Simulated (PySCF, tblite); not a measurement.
# ReBrO3: geometry, vibrations, single-point energies

Wanted: geometry, vibrations, single-point energies for ReBrO3 (`[O]=[Re](=[O])(=[O])[Br]`).

Computed with tblite 0.8.0 and PySCF 2.14.0 and routines of our own; the level stands in each step. Atoms count from 0.

3 further runs of the same task are left out: 3 for a known fault of the program.

### 1 The system as given

5 atoms, charge 0, multiplicity 1; geometry from: start built from the parent or by distance geometry.

### 2 Optimising the geometry with GFN2-xTB

Job settings and geometry (Å):

```
{"job": {"kind": "relax", "xc": "GFN2-xTB", "basis": "xTB"}, "charge": 0, "multiplicity": 1}
Re     0.118100     0.170200     0.067700
O      0.029200     0.042300     1.699500
O      1.647400     0.052600    -0.553100
O     -0.781800     1.458800    -0.547600
Br    -0.995600    -1.718200    -0.700900
```

Run with:

```
$ OMP_NUM_THREADS=1 python redox_run.py task.json out
```

One launch serves the whole session: the jobs run in the order shown.

What it wrote:

```text
step      E/eV     max force
  0    -531.10711    1.662
  1    -531.12931    0.741
  2    -531.13388    0.092
  3    -531.13414    0.062
  4    -531.13449    0.077
  5    -531.13472    0.082
  6    -531.13495    0.043
  7    -531.13503    0.028
  8    -531.13506    0.015
  9    -531.13508    0.011
 10    -531.13508    0.009
```

The steps of the relaxation:

```
step  energy from step 0 (eV)  largest force (eV/Å)
   0                   0.0000                1.6617
   1                  -0.0222                0.7412
   2                  -0.0268                0.0921
   3                  -0.0270                0.0623
   4                  -0.0274                0.0769
   5                  -0.0276                0.0817
   6                  -0.0278                0.0426
   7                  -0.0279                0.0281
   8                  -0.0279                0.0147
   9                  -0.0280                0.0112
  10                  -0.0280                0.0095
```

Close pairs (by a distance rule), those that changed most:

```
   bond  before (Å)  after (Å)  change (Å)
 Re0–O3       1.688      1.657      -0.031
 Re0–O1       1.639      1.657      +0.017
 Re0–O2       1.655      1.657      +0.002
Re0–Br4       2.323      2.323      -0.000
```

The end geometry stands in the next job.

### 3 Vibrational analysis with GFN2-xTB

Job settings and geometry (Å):

```
{"job": {"kind": "ir", "xc": "GFN2-xTB", "basis": "xTB"}, "charge": 0, "multiplicity": 1}
Re     0.105683     0.177503     0.064993
O      0.034846     0.045549     1.714814
O      1.636700     0.055203    -0.555884
O     -0.766772     1.444770    -0.549312
Br    -0.993213    -1.717310    -0.708981
```

What it wrote:

```text
mode    cm-1     km/mol
  1     150.4      3.01
  2     151.1      2.94
  3     202.4    122.26
  4     248.6     20.71
  5     249.3     20.64
  6     264.3      6.57
  7     865.5     42.50
  8     922.3     43.14
  9     922.7     43.13
ZPE 23.784  H(298)-E 42.744  G(298)-E -59.826 kJ/mol  S 344.02 J/(mol K)
```

Which atoms move in the most intense modes:

```
cm⁻¹  km/mol                                atoms
 150     3.0           O2 42 %, O3 35 %, Br4 12 %
 202   122.3  O1 29 %, O3 28 %, O2 28 %, Re0 10 %
 249    20.7            O1 57 %, O3 22 %, O2 12 %
 249    20.6                     O2 48 %, O3 39 %
 264     6.6                   Br4 71 %, Re0 29 %
 866    42.5            O1 33 %, O3 33 %, O2 33 %
 922    43.1                     O3 46 %, O2 44 %
 923    43.1            O1 60 %, O2 16 %, O3 14 %
```

### 4 Optimising the geometry at BP86-D3(BJ)/def2-SVP

Job settings and geometry (Å):

```
{"job": {"xc": "BP86", "basis": "def2-SVP", "d3": "d3bj", "grid": 1, "kind": "geom"}, "charge": 0, "multiplicity": 1}
Re     0.105683     0.177503     0.064993
O      0.034846     0.045549     1.714814
O      1.636700     0.055203    -0.555884
O     -0.766772     1.444770    -0.549312
Br    -0.993213    -1.717310    -0.708981
```

What it wrote:

```text
step   0  E = -2878.20101401  max force = 0.089807
step   1  E = -2878.22240714  max force = 0.027290
step   2  E = -2878.22481462  max force = 0.006874
step   3  E = -2878.22499909  max force = 0.002354
step   4  E = -2878.22503203  max force = 0.002261
step   5  E = -2878.22512424  max force = 0.001068
step   6  E = -2878.22514206  max force = 0.000539
step   7  E = -2878.22513828  max force = 0.000086
step   8  E = -2878.22513958  max force = 0.000087
optimisation converged
```

It took 54 s on 1 thread of Arm Neoverse V2, shared host; peak memory 0.42 GiB.

Relaxation path:

```
step  energy from step 0 (eV)  largest force component (eV/Å)
   0                   0.0000                          4.6181
   1                  -0.5821                          1.4033
   2                  -0.6476                          0.3535
   3                  -0.6527                          0.1210
   4                  -0.6536                          0.1163
   5                  -0.6561                          0.0549
   6                  -0.6566                          0.0277
   7                  -0.6565                          0.0044
   8                  -0.6565                          0.0045
```

Distances of close pairs at the start and the end, largest changes first:

```
   bond  before (Å)  after (Å)  change (Å)
Re0–Br4       2.323      2.400      +0.076
 Re0–O1       1.657      1.719      +0.062
 Re0–O2       1.657      1.719      +0.062
 Re0–O3       1.657      1.718      +0.062
```

The next job starts from the end point, and lists it.

```
                         at the end point                value
  point group (found at 0.08 Å tolerance)                  C3v
rotational constants (GHz, main isotopes)  4.033, 1.122, 1.122
                        dipole moment (D)                 2.01
```

### 5 Single point (ReBrO₃): PBE0-D3(BJ)/ma-def2-SVP

Geometry: BP86-D3(BJ)/def2-SVP.

Job settings and geometry (Å):

```
{"job": {"kind": "sp", "xc": "PBE0", "basis": "ma-def2-SVP", "d3": "d3bj", "grid": 2}, "charge": 0, "multiplicity": 1}
Re     0.060103     0.101305     0.050067
O     -0.018180    -0.064373     1.758885
O      1.707394     0.199117    -0.429836
O     -0.744120     1.548327    -0.410577
Br    -0.991961    -1.780083    -1.004087
```

What it wrote:

```text
coarse grid: 31808 points
cycle   1  E = -2876.6618640999  dE = -1.290e+01  |g| = 1.682e+00  |ddm| = 8.331e+00
cycle   2  E = -2871.6257837388  dE =  5.036e+00  |g| = 4.986e+00  |ddm| = 5.859e+00
cycle   3  E = -2877.1874761495  dE = -5.562e+00  |g| = 3.972e-01  |ddm| = 5.074e+00
cycle   4  E = -2877.2035775205  dE = -1.610e-02  |g| = 2.750e-01  |ddm| = 8.008e-01
cycle   5  E = -2877.2240049603  dE = -2.043e-02  |g| = 9.338e-02  |ddm| = 4.867e-01
cycle   6  E = -2877.2262989835  dE = -2.294e-03  |g| = 1.361e-02  |ddm| = 1.203e-01
cycle   7  E = -2877.2262894461  dE =  9.537e-06  |g| = 1.751e-02  |ddm| = 2.634e-02
cycle   8  E = -2877.2263498548  dE = -6.041e-05  |g| = 3.199e-03  |ddm| = 1.388e-02
cycle   9  E = -2877.2263522506  dE = -2.396e-06  |g| = 3.209e-04  |ddm| = 3.114e-03
final grid: 62288 points
cycle  10  E = -2877.2262454825  dE =  2.647e-08  |g| = 7.293e-04  |ddm| = 1.226e-03
cycle  11  E = -2877.2262445278  dE =  9.547e-07  |g| = 2.365e-03  |ddm| = 2.131e-03
cycle  12  E = -2877.2262455812  dE = -1.053e-06  |g| = 1.512e-04  |ddm| = 1.651e-03
cycle  13  E = -2877.2262455863  dE = -5.138e-09  |g| = 5.846e-05  |ddm| = 2.345e-04
converged SCF energy = -2877.2262455863
```

Wall time 3.7 s (1 thread of Arm Neoverse V2, shared host); peak memory 0.53 GiB.

### 6 Single point (ReBrO₃+ (doublet)): PBE0-D3(BJ)/ma-def2-SVP

Geometry: BP86-D3(BJ)/def2-SVP, that of another charge or spin state.

Job settings and geometry (Å):

```
{"job": {"kind": "sp", "xc": "PBE0", "basis": "ma-def2-SVP", "d3": "d3bj", "grid": 2}, "charge": 1, "multiplicity": 2}
Re     0.060103     0.101305     0.050067
O     -0.018180    -0.064373     1.758885
O      1.707394     0.199117    -0.429836
O     -0.744120     1.548327    -0.410577
Br    -0.991961    -1.780083    -1.004087
```

What it wrote:

```text
final grid: 62288 points
cycle   1  E = -2876.7849394291  dE =  8.175e-05  |g| = 1.345e-02  |ddm| = 1.633e-02
cycle   2  E = -2876.7835086997  dE =  1.431e-03  |g| = 5.672e-02  |ddm| = 6.478e-02
cycle   3  E = -2876.7850215161  dE = -1.513e-03  |g| = 3.428e-03  |ddm| = 5.122e-02
cycle   4  E = -2876.7850268206  dE = -5.305e-06  |g| = 5.198e-04  |ddm| = 2.986e-03
cycle   5  E = -2876.7850269660  dE = -1.453e-07  |g| = 2.778e-04  |ddm| = 7.956e-04
cycle   6  E = -2876.7850271159  dE = -1.499e-07  |g| = 1.998e-04  |ddm| = 9.031e-04
cycle   7  E = -2876.7850272047  dE = -8.887e-08  |g| = 2.482e-04  |ddm| = 7.506e-04
cycle   8  E = -2876.7850274395  dE = -2.347e-07  |g| = 1.833e-04  |ddm| = 1.931e-03
cycle   9  E = -2876.7850277264  dE = -2.869e-07  |g| = 1.522e-04  |ddm| = 3.722e-03
cycle  10  E = -2876.7850278259  dE = -9.954e-08  |g| = 9.606e-05  |ddm| = 1.836e-03
cycle  11  E = -2876.7850278870  dE = -6.106e-08  |g| = 2.141e-05  |ddm| = 2.216e-03
cycle  12  E = -2876.7850278856  dE =  1.351e-09  |g| = 4.357e-05  |ddm| = 2.583e-04
converged SCF energy = -2876.7850278856
```

Wall time 2.8 min (1 thread of Arm Neoverse V2, shared host); peak memory 0.56 GiB.

### 7 Geometry optimisation with GFN2-xTB

This step treats ReBrO3+ (doublet).

Job settings and geometry (Å):

```
{"job": {"kind": "relax", "xc": "GFN2-xTB", "basis": "xTB"}, "charge": 1, "multiplicity": 2}
Re     0.076300     0.095200     0.044800
O     -0.028900    -0.055700     1.735900
O      1.724800     0.191500    -0.426600
O     -0.746600     1.562900    -0.431200
Br    -0.995200    -1.783900    -0.992700
```

What it wrote:

```text
step      E/eV     max force
  0    -513.96462    2.699
  1    -514.18307    1.268
  2    -514.22111    0.676
  3    -514.22730    0.144
  4    -514.22788    0.132
  5    -514.22897    0.133
  6    -514.23001    0.164
  7    -514.23058    0.097
  8    -514.23083    0.066
  9    -514.23103    0.079
 10    -514.23118    0.068
 11    -514.23124    0.029
 12    -514.23126    0.009
```

Relaxation path:

```
step  energy from step 0 (eV)  largest force (eV/Å)
   0                   0.0000                2.6993
   1                  -0.2185                1.2676
   2                  -0.2565                0.6762
   3                  -0.2627                0.1436
   4                  -0.2633                0.1318
   5                  -0.2644                0.1333
   6                  -0.2654                0.1640
   7                  -0.2660                0.0970
   8                  -0.2662                0.0657
   9                  -0.2664                0.0789
  10                  -0.2666                0.0683
  11                  -0.2666                0.0290
  12                  -0.2666                0.0094
```

Distances of close pairs at the start and the end, largest changes first:

```
   bond  before (Å)  after (Å)  change (Å)
 Re0–O3       1.749      1.653      -0.095
 Re0–O2       1.717      1.653      -0.064
 Re0–O1       1.701      1.653      -0.048
Re0–Br4       2.399      2.426      +0.027
```

The final coordinates are the input of the step that follows.

### 8 Vibrational analysis with GFN2-xTB

Job settings and geometry (Å):

```
{"job": {"kind": "ir", "xc": "GFN2-xTB", "basis": "xTB"}, "charge": 1, "multiplicity": 2}
Re     0.090810     0.152906     0.069081
O     -0.030957    -0.066802     1.703228
O      1.667563     0.176183    -0.427980
O     -0.721426     1.503367    -0.431274
Br    -0.975510    -1.755656    -0.982974
```

What it wrote:

```text
mode    cm-1     km/mol
  1     114.6      5.01
  2     115.3      4.88
  3     163.8     62.32
  4     195.8     50.32
  5     234.6     16.05
  6     235.5     15.70
  7     868.0      0.21
  8     882.5      9.81
  9     883.1      9.80
ZPE 22.090  H(298)-E 41.961  G(298)-E -64.895 kJ/mol  S 358.40 J/(mol K)
```

The strongest bands and the atoms that carry them (share of the mass-weighted mode):

```
cm⁻¹  km/mol                                 atoms
 115     5.0  O2 48 %, O3 26 %, Br4 12 %, Re0 10 %
 115     4.9  O1 48 %, O3 26 %, Br4 12 %, Re0 10 %
 164    62.3   Br4 55 %, O1 14 %, O3 14 %, O2 14 %
 196    50.3  Re0 36 %, Br4 20 %, O1 15 %, O3 15 %
 235    16.1             O1 55 %, O3 25 %, O2 11 %
 236    15.7                      O2 50 %, O3 36 %
 882     9.8                      O2 50 %, O3 40 %
 883     9.8             O1 59 %, O3 20 %, O2 11 %
```

### 9 Geometry optimisation at BP86-D3(BJ)/def2-SVP

This step treats ReBrO3+ (doublet).

Job settings and geometry (Å):

```
{"job": {"xc": "BP86", "basis": "def2-SVP", "d3": "d3bj", "grid": 1, "kind": "geom"}, "charge": 1, "multiplicity": 2}
Re     0.090810     0.152906     0.069081
O     -0.030957    -0.066802     1.703228
O      1.667563     0.176183    -0.427980
O     -0.721426     1.503367    -0.431274
Br    -0.975510    -1.755656    -0.982974
```

What it wrote:

```text
step   0  E = -2877.78190872  max force = 0.088083
step   1  E = -2877.79580501  max force = 0.037531
step   2  E = -2877.79930888  max force = 0.009925
step   3  E = -2877.79971060  max force = 0.003605
step   4  E = -2877.79977081  max force = 0.001863
step   5  E = -2877.79975817  max force = 0.001173
step   6  E = -2877.79977197  max force = 0.000522
step   7  E = -2877.79978539  max force = 0.000313
optimisation converged
```

Run time: 3.2 min. Hardware: 1 thread of Arm Neoverse V2, shared host; peak memory 0.46 GiB.

Along the way:

```
step  energy from step 0 (eV)  largest force component (eV/Å)
   0                   0.0000                          4.5294
   1                  -0.3781                          1.9299
   2                  -0.4735                          0.5104
   3                  -0.4844                          0.1854
   4                  -0.4861                          0.0958
   5                  -0.4857                          0.0603
   6                  -0.4861                          0.0268
   7                  -0.4864                          0.0161
```

Close pairs (by a distance rule), those that changed most:

```
   bond  before (Å)  after (Å)  change (Å)
 Re0–O2       1.653      1.739      +0.085
 Re0–O3       1.653      1.718      +0.064
 Re0–O1       1.653      1.717      +0.064
Re0–Br4       2.426      2.417      -0.009
```

The final coordinates are the input of the step that follows.

```
                         at the end point                value
  point group (found at 0.08 Å tolerance)                   Cs
rotational constants (GHz, main isotopes)  4.032, 1.107, 1.103
                                     ⟨S²⟩                0.757
```

### 10 Single point (ReBrO₃): PBE0-D3(BJ)/ma-def2-SVP

Geometry: BP86-D3(BJ)/def2-SVP, that of another charge or spin state.

Job settings and geometry (Å):

```
{"job": {"kind": "sp", "xc": "PBE0", "basis": "ma-def2-SVP", "d3": "d3bj", "grid": 2}, "charge": 0, "multiplicity": 1}
Re     0.066150     0.101037     0.041290
O     -0.043662    -0.098404     1.743022
O      1.748094     0.266804    -0.367671
O     -0.738309     1.537618    -0.447770
Br    -1.008623    -1.783981    -1.023770
```

What it wrote:

```text
coarse grid: 31808 points
cycle   1  E = -2876.6506762215  dE = -1.291e+01  |g| = 1.693e+00  |ddm| = 8.324e+00
cycle   2  E = -2871.3859227282  dE =  5.265e+00  |g| = 5.065e+00  |ddm| = 6.031e+00
cycle   3  E = -2877.1812345888  dE = -5.795e+00  |g| = 4.198e-01  |ddm| = 5.246e+00
cycle   4  E = -2877.1734604432  dE =  7.774e-03  |g| = 4.689e-01  |ddm| = 8.550e-01
cycle   5  E = -2877.2083072020  dE = -3.485e-02  |g| = 2.767e-01  |ddm| = 5.411e-01
cycle   6  E = -2877.2230006374  dE = -1.469e-02  |g| = 6.404e-02  |ddm| = 2.399e-01
cycle   7  E = -2877.2241031745  dE = -1.103e-03  |g| = 9.996e-03  |ddm| = 8.016e-02
cycle   8  E = -2877.2241209778  dE = -1.780e-05  |g| = 2.940e-03  |ddm| = 1.112e-02
cycle   9  E = -2877.2241224100  dE = -1.432e-06  |g| = 1.868e-03  |ddm| = 3.548e-03
final grid: 62288 points
cycle  10  E = -2877.2239631500  dE =  8.480e-06  |g| = 6.734e-03  |ddm| = 5.928e-03
cycle  11  E = -2877.2238463433  dE =  1.168e-04  |g| = 2.490e-02  |ddm| = 2.149e-02
cycle  12  E = -2877.2239723564  dE = -1.260e-04  |g| = 2.814e-04  |ddm| = 1.692e-02
cycle  13  E = -2877.2239723730  dE = -1.657e-08  |g| = 1.041e-04  |ddm| = 3.064e-04
cycle  14  E = -2877.2239723749  dE = -1.924e-09  |g| = 2.851e-05  |ddm| = 1.090e-04
converged SCF energy = -2877.2239723749
```

Run time: 4.8 s. Hardware: 1 thread of Arm Neoverse V2, shared host; peak memory 0.54 GiB.

### 11 Single point (ReBrO₃+ (doublet)): PBE0-D3(BJ)/ma-def2-SVP

Geometry: BP86-D3(BJ)/def2-SVP.

Job settings and geometry (Å):

```
{"job": {"kind": "sp", "xc": "PBE0", "basis": "ma-def2-SVP", "d3": "d3bj", "grid": 2}, "charge": 1, "multiplicity": 2}
Re     0.066150     0.101037     0.041290
O     -0.043662    -0.098404     1.743022
O      1.748094     0.266804    -0.367671
O     -0.738309     1.537618    -0.447770
Br    -1.008623    -1.783981    -1.023770
```

What it wrote:

```text
final grid: 62288 points
cycle   1  E = -2876.7817634926  dE =  6.649e-05  |g| = 1.182e-02  |ddm| = 1.516e-02
cycle   2  E = -2876.7805693560  dE =  1.194e-03  |g| = 5.145e-02  |ddm| = 6.216e-02
cycle   3  E = -2876.7818287836  dE = -1.259e-03  |g| = 3.503e-03  |ddm| = 4.767e-02
cycle   4  E = -2876.7818346665  dE = -5.883e-06  |g| = 8.116e-04  |ddm| = 3.283e-03
cycle   5  E = -2876.7818349189  dE = -2.524e-07  |g| = 4.712e-04  |ddm| = 5.552e-04
cycle   6  E = -2876.7818351294  dE = -2.105e-07  |g| = 4.141e-04  |ddm| = 1.072e-03
cycle   7  E = -2876.7818356923  dE = -5.628e-07  |g| = 3.103e-04  |ddm| = 3.580e-03
cycle   8  E = -2876.7818362299  dE = -5.376e-07  |g| = 1.351e-04  |ddm| = 5.198e-03
cycle   9  E = -2876.7818363101  dE = -8.017e-08  |g| = 1.074e-04  |ddm| = 1.194e-03
cycle  10  E = -2876.7818364152  dE = -1.051e-07  |g| = 6.265e-05  |ddm| = 2.006e-03
cycle  11  E = -2876.7818364575  dE = -4.231e-08  |g| = 5.567e-05  |ddm| = 9.277e-04
cycle  12  E = -2876.7818365045  dE = -4.704e-08  |g| = 2.881e-05  |ddm| = 2.203e-03
cycle  13  E = -2876.7818365098  dE = -5.264e-09  |g| = 2.293e-05  |ddm| = 5.373e-04
converged SCF energy = -2876.7818365098
```

Wall time 3 min (1 thread of Arm Neoverse V2, shared host); peak memory 0.56 GiB.

### 12 Results

| quantity | value |
| --- | --- |
| strongest single infrared mode (GFN2-xTB) | 202 cm⁻¹, 122 km/mol |
| zero-point energy (GFN2-xTB) | 5.7 kcal/mol |
| point group | C3v |
| rotational constants (main isotopes) | 4.03, 1.12, 1.12 GHz |

In words: All 9 modes are real, so the xTB geometry is a minimum. The strongest single mode, at 202 cm⁻¹, moves mainly O1, O3 and O2. GFN2-xTB is a fitted tight-binding method: band positions and strengths are rough. Its intensities can rank the bands wrongly. Relaxing lowered the energy by 0.656 eV in 8 steps; the close pair that moved most is Re0–Br4, from 2.323 to 2.400 Å (BP86/def2-SVP). No frequency check was run at this level, so the end point may be a saddle. Steps that list no spin-orbit terms leave them out, which matters at and beside the heavy atoms.
